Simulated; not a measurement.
# CH₃FN₂Si with the probe Na+: a probe moved round a molecule

How does the energy of CH₃FN₂Si (SMILES N[Si]1(F)C=N1) with the probe Na+ change over two coordinates at once? A grid of runs gives the map.

Program: an electronic-structure code. Level of theory: RKS PBE-D4/def2-SVP. These are calculated values, not measurements.

## (1) Where the work starts

SMILES `N[Si]1(F)C=N1`, 8 atoms, charge 0, spin multiplicity 1.

Atoms are counted from 1 here; the program's logs count them from 0.

Bond lengths: N1–Si2 1.706 Å, N1–H6 1.020 Å, N1–H7 1.021 Å, Si2–F3 1.629 Å, Si2–C4 1.768 Å, Si2–N5 1.786 Å, C4–N5 1.319 Å, C4–H8 1.115 Å. Angles: Si2–N1–H6 121.5°, Si2–N1–H7 120.8°, H6–N1–H7 113.2°, N1–Si2–F3 106.1°, N1–Si2–C4 127.9°, N1–Si2–N5 125.7°, F3–Si2–C4 123.3°, F3–Si2–N5 117.5°, C4–Si2–N5 43.6°, Si2–C4–N5 68.9°, Si2–C4–H8 164.3°, N5–C4–H8 126.7°, Si2–N5–C4 67.5°.

As a file:

```mol
CH3FN2Si
  3D, bonds by distance, orders not assigned

  8  8  0  0  0  0  0  0  0  0999 V2000
    1.0935    0.7484    0.7374 N   0  0
   -0.2256    0.2967   -0.2448 Si  0  0
   -0.8444    1.6825   -0.8379 F   0  0
   -1.1049   -1.2368   -0.2424 C   0  0
   -0.3007   -1.1529   -1.2848 N   0  0
    1.6833    0.0514    1.1922 H   0  0
    1.5607    1.6462    0.6046 H   0  0
   -1.7698   -2.0926    0.0198 H   0  0
  1  2  8  0
  1  6  8  0
  1  7  8  0
  2  3  8  0
  2  4  8  0
  2  5  8  0
  4  5  8  0
  4  8  8  0
M  END
```

This geometry comes from a loose relaxation at PBE in a small basis, which is not shown.

## (2) The minimum at this level

Input file input.yaml:

```yaml
crystal:
  periodic: [false, false, false]
  atoms:
    - { symbol: "N", position_ang: [1.093499, 0.748443, 0.737425] }
    - { symbol: Si, position_ang: [-0.225639, 0.296698, -0.244759] }
    - { symbol: F, position_ang: [-0.84435, 1.682504, -0.837856] }
    - { symbol: C, position_ang: [-1.104855, -1.236848, -0.242446] }
    - { symbol: "N", position_ang: [-0.300651, -1.152856, -1.284839] }
    - { symbol: H, position_ang: [1.683339, 0.051378, 1.192245] }
    - { symbol: H, position_ang: [1.560679, 1.646212, 0.604633] }
    - { symbol: H, position_ang: [-1.769823, -2.09263, 0.019797] }
basis:
  gaussian: { orbitals: def2-SVP }
hamiltonian:
  xc: pbe
  dispersion: d4
output:
  forces: true
relax:
  f_tol: 0.003
  max_steps: 120
```

Launch:

```sh
$ dft run input.yaml --threads 1 --pin off --max-ram 2560MiB --backend cpu --events-out ev --progress --plain --runs-dir out
```

What it wrote:

```text
Warning: RAYON_NUM_THREADS=1 ignored (pool sized by the plan → 1); use --threads N
The last accepted step is kept in <dir> (removed where the run ends without a failure and the disk answers)
Engine: dft, aarch64-unknown-linux-gnu
Functional definition: PBE
  parameter kappa = 0.804
  parameter beta = 0.06672455060314922
  exchange = pbe_x(kappa = kappa, mu = beta*pi^2/3)
  correlation = pbe_c(beta = beta)
1020 factors; their error is unknown
mean field evaluation 1: about -14629.2552 eV, gradient 7.7e1 eV
mean field evaluation 2: about -14601.3279 eV, gradient 1.3e2 eV
mean field evaluation 4: about -14641.4484 eV, gradient 1.3e1 eV
mean field evaluation 8: about -14641.8253 eV, gradient 4.1e-2 eV
mean field evaluation 16: about -14641.7542 eV, gradient 9.8e-5 eV
mean field -14641.75421632 eV, -538.0745429124 hartree, gradient 4.9e-5 eV, S^2 0.000000; 0 other end points of the search recorded, 0 dependent functions left out
the calculation of the forces begins
reference -14641.75424590 eV, -538.0745439994 hartree; 23, 23 occupied and 66, 66 virtual orbitals, 1020 factors
relax step   1: F+E_penalty+E_count = -14641.92336808 eV  Δ(F+E_penalty+E_count) = +0.000e0 eV  max|allowed force component| = 2.076e-2 eV/Å  Δτ_max = 0.0000 Å  (28 SCF iters, accepted)
these checks for a lower state are left out or cut short: starts, cluster_reference, orbital_swaps, neighbouring_geometries, increment
1020 factors; their error is unknown
mean field -14641.75425661 eV, -538.0745443931 hartree, gradient 1.2e-5 eV, S^2 0.000000; 0 other end points of the search recorded, 0 dependent functions left out
the calculation of the forces begins
reference -14641.75428619 eV, -538.0745454801 hartree; 23, 23 occupied and 66, 66 virtual orbitals, 1020 factors
relax step   2: F+E_penalty+E_count = -14641.92340211 eV  Δ(F+E_penalty+E_count) = -3.404e-5 eV  max|allowed force component| = 1.421e-2 eV/Å  Δτ_max = 0.0025 Å  (22 SCF iters, accepted)
these checks for a lower state are left out or cut short: starts, cluster_reference, orbital_swaps, neighbouring_geometries, increment
1020 factors; their error is unknown
mean field -14641.75439996 eV, -538.0745496611 hartree, gradient 2.1e-5 eV, S^2 0.000000; 0 other end points of the search recorded, 0 dependent functions left out
the calculation of the forces begins
reference -14641.75442956 eV, -538.0745507486 hartree; 23, 23 occupied and 66, 66 virtual orbitals, 1020 factors
relax step   3: F+E_penalty+E_count = -14641.92351120 eV  Δ(F+E_penalty+E_count) = -1.091e-4 eV  max|allowed force component| = 1.187e-2 eV/Å  Δτ_max = 0.0152 Å  (30 SCF iters, accepted)
these checks for a lower state are left out or cut short: starts, cluster_reference, orbital_swaps, neighbouring_geometries, increment
1020 factors; their error is unknown
mean field evaluation 32: about -14641.8248 eV, gradient 3.9e-1 eV
mean field -14641.75437216 eV, -538.0745486392 hartree, gradient 2.1e-5 eV, S^2 0.000000; 0 other end points of the search recorded, 0 dependent functions left out
the calculation of the forces begins
reference -14641.75440175 eV, -538.0745497266 hartree; 23, 23 occupied and 66, 66 virtual orbitals, 1020 factors
relax step   4: F+E_penalty+E_count = -14641.92350447 eV  Δ(F+E_penalty+E_count) = +6.731e-6 eV  max|allowed force component| = 2.140e-2 eV/Å  Δτ_max = 0.0032 Å  (31 SCF iters, rejected (line search))
these checks for a lower state are left out or cut short: starts, cluster_reference, orbital_swaps, neighbouring_geometries, increment
1020 factors; their error is unknown
mean field -14641.75441778 eV, -538.0745503159 hartree, gradient 1.6e-5 eV, S^2 0.000000; 0 other end points of the search recorded, 0 dependent functions left out
the calculation of the forces begins
reference -14641.75444738 eV, -538.0745514034 hartree; 23, 23 occupied and 66, 66 virtual orbitals, 1020 factors
relax step   5: F+E_penalty+E_count = -14641.92353140 eV  Δ(F+E_penalty+E_count) = -2.019e-5 eV  max|allowed force component| = 5.108e-3 eV/Å  Δτ_max = 0.0016 Å  (23 SCF iters, accepted)
these checks for a lower state are left out or cut short: starts, cluster_reference, orbital_swaps, neighbouring_geometries, increment
1020 factors; their error is unknown
mean field -14641.75447207 eV, -538.0745523108 hartree, gradient 2.1e-5 eV, S^2 0.000000; 0 other end points of the search recorded, 0 dependent functions left out
the calculation of the forces begins
reference -14641.75450167 eV, -538.0745533988 hartree; 23, 23 occupied and 66, 66 virtual orbitals, 1020 factors
relax step   6: F+E_penalty+E_count = -14641.92357837 eV  Δ(F+E_penalty+E_count) = -4.698e-5 eV  max|allowed force component| = 1.284e-2 eV/Å  Δτ_max = 0.0142 Å  (30 SCF iters, accepted)
these checks for a lower state are left out or cut short: starts, cluster_reference, orbital_swaps, neighbouring_geometries, increment
1020 factors; their error is unknown
mean field -14641.75449120 eV, -538.0745530141 hartree, gradient 2.1e-5 eV, S^2 0.000000; 0 other end points of the search recorded, 0 dependent functions left out
the calculation of the forces begins
reference -14641.75452081 eV, -538.0745541023 hartree; 23, 23 occupied and 66, 66 virtual orbitals, 1020 factors
relax step   7: F+E_penalty+E_count = -14641.92359670 eV  Δ(F+E_penalty+E_count) = -1.832e-5 eV  max|allowed force component| = 4.189e-3 eV/Å  Δτ_max = 0.0082 Å  (31 SCF iters, accepted)
these checks for a lower state are left out or cut short: starts, cluster_reference, orbital_swaps, neighbouring_geometries, increment
1020 factors; their error is unknown
mean field evaluation 64: about -14641.7545 eV, gradient 2.0e-5 eV
mean field -14641.75448779 eV, -538.0745528885 hartree, gradient 2.0e-5 eV, S^2 0.000000; 0 other end points of the search recorded, 0 dependent functions left out
the calculation of the forces begins
reference -14641.75451739 eV, -538.0745539765 hartree; 23, 23 occupied and 66, 66 virtual orbitals, 1020 factors
relax step   8: F+E_penalty+E_count = -14641.92360024 eV  Δ(F+E_penalty+E_count) = -3.540e-6 eV  max|allowed force component| = 6.039e-3 eV/Å  Δτ_max = 0.0029 Å  (22 SCF iters, accepted)
these checks for a lower state are left out or cut short: starts, cluster_reference, orbital_swaps, neighbouring_geometries, increment
1020 factors; their error is unknown
mean field -14641.75448616 eV, -538.0745528286 hartree, gradient 9.9e-6 eV, S^2 0.000000; 0 other end points of the search recorded, 0 dependent functions left out
the calculation of the forces begins
reference -14641.75451576 eV, -538.0745539166 hartree; 23, 23 occupied and 66, 66 virtual orbitals, 1020 factors
relax step   9: F+E_penalty+E_count = -14641.92360043 eV  Δ(F+E_penalty+E_count) = -1.917e-7 eV  max|allowed force component| = 4.890e-3 eV/Å  Δτ_max = 0.0012 Å  (24 SCF iters, accepted)
these checks for a lower state are left out or cut short: starts, cluster_reference, orbital_swaps, neighbouring_geometries, increment
1020 factors; their error is unknown
mean field -14641.75449046 eV, -538.0745529867 hartree, gradient 1.7e-5 eV, S^2 0.000000; 0 other end points of the search recorded, 0 dependent functions left out
the calculation of the forces begins
reference -14641.75452007 eV, -538.0745540748 hartree; 23, 23 occupied and 66, 66 virtual orbitals, 1020 factors
relax step  10: F+E_penalty+E_count = -14641.92360111 eV  Δ(F+E_penalty+E_count) = -6.769e-7 eV  max|allowed force component| = 3.947e-3 eV/Å  Δτ_max = 0.0011 Å  (21 SCF iters, accepted)
these checks for a lower state are left out or cut short: starts, cluster_reference, orbital_swaps, neighbouring_geometries, increment
1020 factors; their error is unknown
mean field -14641.75448989 eV, -538.0745529659 hartree, gradient 1.6e-5 eV, S^2 0.000000; 0 other end points of the search recorded, 0 dependent functions left out
the calculation of the forces begins
reference -14641.75451950 eV, -538.0745540540 hartree; 23, 23 occupied and 66, 66 virtual orbitals, 1020 factors
relax step  11: F+E_penalty+E_count = -14641.92360199 eV  Δ(F+E_penalty+E_count) = -8.825e-7 eV  max|allowed force component| = 6.824e-4 eV/Å  Δτ_max = 0.0006 Å  (22 SCF iters, accepted)
1020 factors; their error is unknown
mean field evaluation 96: about -14641.7545 eV, gradient 9.6e-3 eV
mean field -14641.75448989 eV, -538.0745529659 hartree, gradient 1.6e-5 eV, S^2 0.000000; 1 other end points of the search recorded, 0 dependent functions left out
the calculation of the forces begins
reference -14641.75451950 eV, -538.0745540540 hartree; 23, 23 occupied and 66, 66 virtual orbitals, 1020 factors
Total energy: -14641.92363160 eV, -538.0807688089 hartree
Atom 0 at     1.088948     0.754987     0.744335 Å, force     0.000168     0.000153     0.000004 eV/Å
Atom 1 at    -0.228162     0.299533    -0.239873 Å, force    -0.000647     0.000250     0.000114 eV/Å
Atom 2 at    -0.854023     1.682982    -0.830640 Å, force     0.000028    -0.000274    -0.000194 eV/Å
Atom 3 at    -1.098586    -1.239318    -0.244523 Å, force     0.000415     0.000006     0.000682 eV/Å
Atom 4 at    -0.305604    -1.142579    -1.293027 Å, force     0.000164     0.000048    -0.000441 eV/Å
Atom 5 at     1.662641     0.055294     1.215981 Å, force     0.000079    -0.000122    -0.000015 eV/Å
Atom 6 at     1.586542     1.630282     0.574185 Å, force     0.000068    -0.000076     0.000091 eV/Å
Atom 7 at    -1.759557    -2.098282     0.017760 Å, force    -0.000275     0.000015    -0.000242 eV/Å
Dipole moment:     0.339375     0.067096     0.491452 e Å
```

It took 28 s on 1 thread of Arm Neoverse V2, shared host; peak memory 0.14 GiB.

Relaxation path:

| step | energy from step 1 (eV) | largest force component (eV/Å) |
| --- | --- | --- |
| 1 | 0.0000 | 0.0208 |
| 2 | 0.0000 | 0.0142 |
| 3 | -0.0001 | 0.0119 |
| 4 | -0.0001 | 0.0214 |
| 5 | -0.0002 | 0.0051 |
| 6 | -0.0002 | 0.0128 |
| 7 | -0.0002 | 0.0042 |
| 8 | -0.0002 | 0.0060 |
| 9 | -0.0002 | 0.0049 |
| 10 | -0.0002 | 0.0039 |
| 11 | -0.0002 | 0.0007 |

Bond lengths before and after, largest changes first:

| bond | before (Å) | after (Å) | change (Å) |
| --- | --- | --- | --- |
| Si2–N5 | 1.786 | 1.787 | +0.002 |
| C4–N5 | 1.319 | 1.318 | -0.001 |
| N1–Si2 | 1.706 | 1.706 | +0.001 |
| N1–H7 | 1.021 | 1.021 | +0.000 |
| Si2–C4 | 1.768 | 1.768 | +0.000 |
| N1–H6 | 1.020 | 1.020 | +0.000 |
| Si2–F3 | 1.629 | 1.629 | -0.000 |
| C4–H8 | 1.115 | 1.115 | +0.000 |

## (3) The grid

The probe is moved over the plane through the molecule's long axis and the normal of its main plane (x and y are the axes of that plane, centred on the molecule).

The axes are (1) x of the probe's Na atom: 11 values from −5.55 Å; (2) z of the probe's Na atom: 9 values from −4.44 Å.

Nothing else is relaxed (molecule and probe rigid). Energies count from molecule and probe far apart, each relaxed in its own basis (no counterpoise correction). Points are written as (first, second).

The probe Na+ moves over a plane: the plane through the molecule's long axis and the normal of its main plane. The molecule is turned into the frame of its main axes, as the inputs below show.

Of the runs on the grid, 2 are shown in the steps below; the others differ only in the two coordinates.

## (4) Point (−1.11 Å, 3.33 Å)

Input file input.yaml:

```yaml
crystal:
  periodic: [false, false, false]
  atoms:
    - { symbol: "N", position_ang: [-1.443236, 1.226216, -0.040168] }
    - { symbol: Si, position_ang: [-0.260852, 0.000867, 0.066458] }
    - { symbol: F, position_ang: [-1.066554, -1.414268, 0.012844] }
    - { symbol: C, position_ang: [1.40609, 0.147683, 0.63696] }
    - { symbol: "N", position_ang: [1.364553, 0.039501, -0.676094] }
    - { symbol: H, position_ang: [-1.182392, 2.212646, -0.047987] }
    - { symbol: H, position_ang: [-2.338129, 1.046403, -0.497908] }
    - { symbol: H, position_ang: [2.3165, 0.262238, 1.27062] }
    - { symbol: Na, position_ang: [-1.11, 0.0, 3.33] }
total_charge: 1
basis:
  gaussian: { orbitals: def2-SVP }
hamiltonian:
  xc: pbe
  dispersion: d4
output:
  forces: true
```

Launch:

```sh
$ dft run input.yaml --threads 1 --pin off --max-ram 2560MiB --backend cpu --events-out ev --progress --plain --runs-dir out
```

What it wrote, cut to the lines that bear on the results:

```text
Warning: RAYON_NUM_THREADS=1 ignored (pool sized by the plan → 1); use --threads N
[...]
[... 1 set-up line as earlier in the session ...]
[...]
1195 factors; their error is unknown
[...]
mean field -19047.91388064 eV, -699.9979239736 hartree, gradient 2.2e-5 eV, S^2 0.000000; 0 other end points of the search recorded, 0 dependent functions left out
[...]
reference -19047.91394156 eV, -699.9979262125 hartree; 28, 28 occupied and 76, 76 virtual orbitals, 1195 factors
Total energy: -19048.18501638 eV, -700.0078880283 hartree
Atom 0 at    -1.443236     1.226216    -0.040168 Å, force    -0.074601    -0.063846     0.531037 eV/Å
Atom 1 at    -0.260852     0.000867     0.066458 Å, force    -0.128398    -0.173886    -1.057850 eV/Å
Atom 2 at    -1.066554    -1.414268     0.012844 Å, force    -0.029768     0.038921     0.253133 eV/Å
Atom 3 at     1.406090     0.147683     0.636960 Å, force     0.838394    -0.029708    -0.158478 eV/Å
Atom 4 at     1.364553     0.039501    -0.676094 Å, force    -0.449147     0.085919     0.830114 eV/Å
Atom 5 at    -1.182392     2.212646    -0.047987 Å, force     0.025119     0.122160    -0.086776 eV/Å
Atom 6 at    -2.338129     1.046403    -0.497908 Å, force    -0.088599     0.000848    -0.125757 eV/Å
Atom 7 at     2.316500     0.262238     1.270620 Å, force    -0.092378    -0.002353     0.000969 eV/Å
Atom 8 at    -1.110000     0.000000     3.330000 Å, force    -0.000622     0.021943    -0.186392 eV/Å
Dipole moment:    -0.872919     0.502804     2.322705 e Å
```

Wall time 3.5 s (1 thread of Arm Neoverse V2, shared host); peak memory 0.14 GiB.

Energy on the map's scale: −57 kJ/mol.

## (5) Grid point (3.33 Å, −2.22 Å)

input.yaml: that of step 4 with these lines changed.

```diff
@@ -11,3 +11,3 @@
     - { symbol: H, position_ang: [2.3165, 0.262238, 1.27062] }
-    - { symbol: Na, position_ang: [-1.11, 0.0, 3.33] }
+    - { symbol: Na, position_ang: [3.33, 0.0, -2.22] }
 total_charge: 1
```

Launch:

```sh
$ dft run input.yaml --threads 1 --pin off --max-ram 2560MiB --backend cpu --events-out ev --progress --plain --runs-dir out
```

What it wrote, cut to the lines that bear on the results:

```text
Warning: RAYON_NUM_THREADS=1 ignored (pool sized by the plan → 1); use --threads N
[...]
[... 1 set-up line as earlier in the session ...]
[...]
1195 factors; their error is unknown
[...]
mean field -19048.89413420 eV, -700.0339476275 hartree, gradient 6.2e-5 eV, S^2 0.000000; 0 other end points of the search recorded, 0 dependent functions left out
[...]
reference -19048.89419625 eV, -700.0339499079 hartree; 28, 28 occupied and 76, 76 virtual orbitals, 1195 factors
Total energy: -19049.09902247 eV, -700.0414771325 hartree
Atom 0 at    -1.443236     1.226216    -0.040168 Å, force     0.644899    -0.252911    -0.068773 eV/Å
Atom 1 at    -0.260852     0.000867     0.066458 Å, force    -1.553119    -0.032966    -0.026193 eV/Å
Atom 2 at    -1.066554    -1.414268     0.012844 Å, force     0.441461     0.280742    -0.016327 eV/Å
Atom 3 at     1.406090     0.147683     0.636960 Å, force     0.416870     0.028648     0.279118 eV/Å
Atom 4 at     1.364553     0.039501    -0.676094 Å, force     0.758116    -0.030996    -0.468583 eV/Å
Atom 5 at    -1.182392     2.212646    -0.047987 Å, force    -0.056125     0.095730     0.051273 eV/Å
Atom 6 at    -2.338129     1.046403    -0.497908 Å, force    -0.100531    -0.055901     0.042013 eV/Å
Atom 7 at     2.316500     0.262238     1.270620 Å, force    -0.148616    -0.006199     0.020314 eV/Å
Atom 8 at     3.330000     0.000000    -2.220000 Å, force    -0.402956    -0.026147     0.187158 eV/Å
Dipole moment:     1.960441     0.511024    -1.234379 e Å
```

Wall time 4.2 s (1 thread of Arm Neoverse V2, shared host); peak memory 0.14 GiB.

Energy on the map's scale: −145 kJ/mol.

## (6) All points together

75 points were computed, and 24 have no value (skipped by design, atoms too close, or no result). Energies in kJ/mol, from molecule and probe far apart, each relaxed in its own basis (no counterpoise correction):

```csv
"z of the probe's Na atom (Å) ↓, x of the probe's Na atom (Å) →",−5.55,−4.44,−3.33,−2.22,−1.11,0.00,1.11,2.22,3.33,4.44,5.55
4.44,0,−3,−9,−17,−23,−26,−21,−15,−11,−8,−5
3.33,−2,−11,−29,−48,−57,−50,−40,−22,−22,−19,−11
2.22,−3,−23,−57,−68,−8,–,–,–,–,−29,−18
1.11,−2,−26,−44,–,–,–,–,–,–,−36,−25
0.00,4,−10,–,–,–,–,–,–,12,−69,−33
−1.11,9,4,–,–,–,–,–,–,−105,−93,−42
−2.22,9,5,2,−6,−12,−10,–,–,−145,−88,−42
−3.33,7,5,−6,−26,−52,−82,−116,−128,−102,−62,−33
−4.44,5,4,0,−10,−24,−42,−59,−64,−54,−37,−23
```

The charge on the probe (e) at each point:

```
z of the probe's Na atom (Å) ↓, x of the probe's Na atom (Å) →  −5.55  −4.44  −3.33  −2.22  −1.11  0.00  1.11  2.22  3.33  4.44  5.55
                                                          4.44   0.93   0.99   0.98   0.95   0.93  0.92  0.94  0.96  0.95  0.94  0.94
                                                          3.33   0.94   0.96   0.93   0.87   0.82  0.80  0.83  0.89  0.92  0.92  0.93
                                                          2.22   0.94   0.92   0.83   0.75   0.78     –     –     –     –  0.93  0.93
                                                          1.11   0.95   0.88   0.76      –      –     –     –     –     –  0.91  0.95
                                                          0.00   0.97   0.89      –      –      –     –     –     –  0.84  0.85  0.96
                                                         −1.11   0.94   0.92      –      –      –     –     –     –  0.82  0.85  0.95
                                                         −2.22   0.93   0.91   0.86   0.77   0.73  0.73     –     –  0.80  0.86  0.94
                                                         −3.33   0.92   0.92   0.91   0.88   0.84  0.81  0.81  0.81  0.85  0.90  0.95
                                                         −4.44   0.91   0.93   0.94   0.96   0.95  0.94  0.92  0.91  0.92  0.94  0.96
```

The largest force on an atom (eV/Å) at each point:

| z of the probe's Na atom (Å) ↓, x of the probe's Na atom (Å) → | −5.55 | −4.44 | −3.33 | −2.22 | −1.11 | 0.00 | 1.11 | 2.22 | 3.33 | 4.44 | 5.55 |
| --- | --- | --- | --- | --- | --- | --- | --- | --- | --- | --- | --- |
| 4.44 | 0.31 | 0.47 | 0.49 | 0.45 | 0.62 | 0.95 | 1.03 | 0.89 | 0.87 | 0.84 | 0.77 |
| 3.33 | 0.38 | 0.73 | 0.90 | 0.81 | 1.08 | 1.65 | 1.74 | 1.55 | 1.31 | 1.13 | 0.92 |
| 2.22 | 0.60 | 1.08 | 1.54 | 1.91 | 4.05 | – | – | – | – | 1.39 | 1.05 |
| 1.11 | 0.82 | 1.41 | 2.31 | – | – | – | – | – | – | 1.52 | 1.04 |
| 0.00 | 0.93 | 1.52 | – | – | – | – | – | – | 4.99 | 1.47 | 0.92 |
| −1.11 | 0.60 | 1.23 | – | – | – | – | – | – | 2.12 | 1.36 | 0.89 |
| −2.22 | 0.37 | 0.79 | 1.57 | 2.31 | 3.59 | 4.15 | – | – | 1.55 | 1.18 | 0.83 |
| −3.33 | 0.32 | 0.49 | 0.90 | 1.24 | 1.28 | 1.37 | 1.22 | 1.19 | 1.10 | 0.91 | 0.68 |
| −4.44 | 0.34 | 0.27 | 0.52 | 0.69 | 0.66 | 0.59 | 0.66 | 0.69 | 0.71 | 0.63 | 0.53 |

## (7) What came out

| quantity | value |
| --- | --- |
| lowest point | (3.33 Å, −2.22 Å) [nearest 1 N at 2.50 Å], −145 kJ/mol |
| highest computed point (blank points may lie higher) | (3.33 Å, 0.00 Å), 157 kJ/mol above the lowest |
| charge on the probe (e) | 0.73 at (0.00 Å, −2.22 Å) to 0.99 at (−4.44 Å, 4.44 Å); 0.80 at the lowest point |
| largest force on an atom (eV/Å) | 0.27 at (−4.44 Å, −4.44 Å) to 4.99 at (3.33 Å, 0.00 Å); 1.55 at the lowest point |
| time for the whole task | 8.3 min on 1 thread, shared host |

**Reading.** The lowest computed point is at (3.33 Å, −2.22 Å) [nearest 1 N at 2.50 Å], −145 kJ/mol from molecule and probe far apart, each relaxed in its own basis (no counterpoise correction). The grid is coarse, so the true minimum lies between grid points and may sit elsewhere than the lowest one. The highest computed point, (3.33 Å, 0.00 Å) [nearest 1 H at 1.65 Å], lies 157 kJ/mol above the lowest. Between some neighbouring points the energy changes steeply; a change of electronic state there was not ruled out. Without a counterpoise correction the wells come out somewhat too deep.
